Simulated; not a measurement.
# HgRu: the cost of one run

Program: an electronic-structure code. Level of theory: DFT PBE+D3(BJ), scalar-relativistic, plane waves, PAW. These are calculated values, not measurements.

1 further run of the same task is left out (it didn't finish). Runs told in other sessions of the task aren't counted.

## Step 1: Starting point

It takes space group P6_3/mmc (No. 194, hexagonal). Conventional cell: a = 4.714 Å, b = 4.714 Å, c = 7.560 Å, α = 90.00°, β = 90.00°, γ = 120.00°. Hg (site symmetry -6m2) is surrounded by 3 Ru at 2.72 Å. Ru (site symmetry -6m2) is surrounded by 3 Hg at 2.72 Å.

Coordinates:

```cif
data_structure
_symmetry_space_group_name_H-M 'P6_3/mmc'
_symmetry_Int_Tables_number 194
_cell_length_a 4.7138
_cell_length_b 4.7138
_cell_length_c 7.5600
_cell_angle_alpha 90.000
_cell_angle_beta 90.000
_cell_angle_gamma 120.000
_cell_volume 145.48
loop_
_atom_site_label
_atom_site_type_symbol
_atom_site_symmetry_multiplicity
_atom_site_Wyckoff_symbol
_atom_site_fract_x
_atom_site_fract_y
_atom_site_fract_z
_atom_site_occupancy
Hg1 Hg 2 b 0.00000 0.00000 0.75000 1
Ru1 Ru 2 d 0.33333 0.66667 0.75000 1
```

Recipe of the guess: sheets of the TeAu type stacked in turn (P6_3/mmc, No. 194). The dimensions are guesses.

## Step 2: The guess as it stands, on a coarse mesh

File input.yaml:

```yaml
crystal:
  lattice:
    - [4.71382266, 0.0, 0.0]
    - [-2.35691133, 4.08229017, 0.0]
    - [0.0, 0.0, 7.56]
  atoms:
    - { symbol: Hg, position: [0.0, 0.0, 0.75] }
    - { symbol: Hg, position: [0.0, 0.0, 0.25] }
    - { symbol: Ru, position: [0.33333333, 0.66666667, 0.75] }
    - { symbol: Ru, position: [0.66666667, 0.33333333, 0.25] }
basis:
  ecutwfc: 420
kpoints:
  mp_grid: { grid: [6, 6, 2] }
hamiltonian:
  xc: pbe
  dispersion: d3bj
scf:
  occupations: { method: gaussian, width: 0.1 }
  lower_state_search: "off"
output:
  forces: true
  stress: true
  eigenvalues: true
```

The run is started by

```console
$ dft run input.yaml --threads 1 --pin off --max-ram 2560MiB --backend cpu --events-out ev --progress --plain --runs-dir out
```

Q: Estimate wall time and peak memory on 1 thread of Intel Xeon at 2.50GHz (Skylake/Cascade Lake), shared host.

About 9.4 s, with a peak of 0.43 GiB.
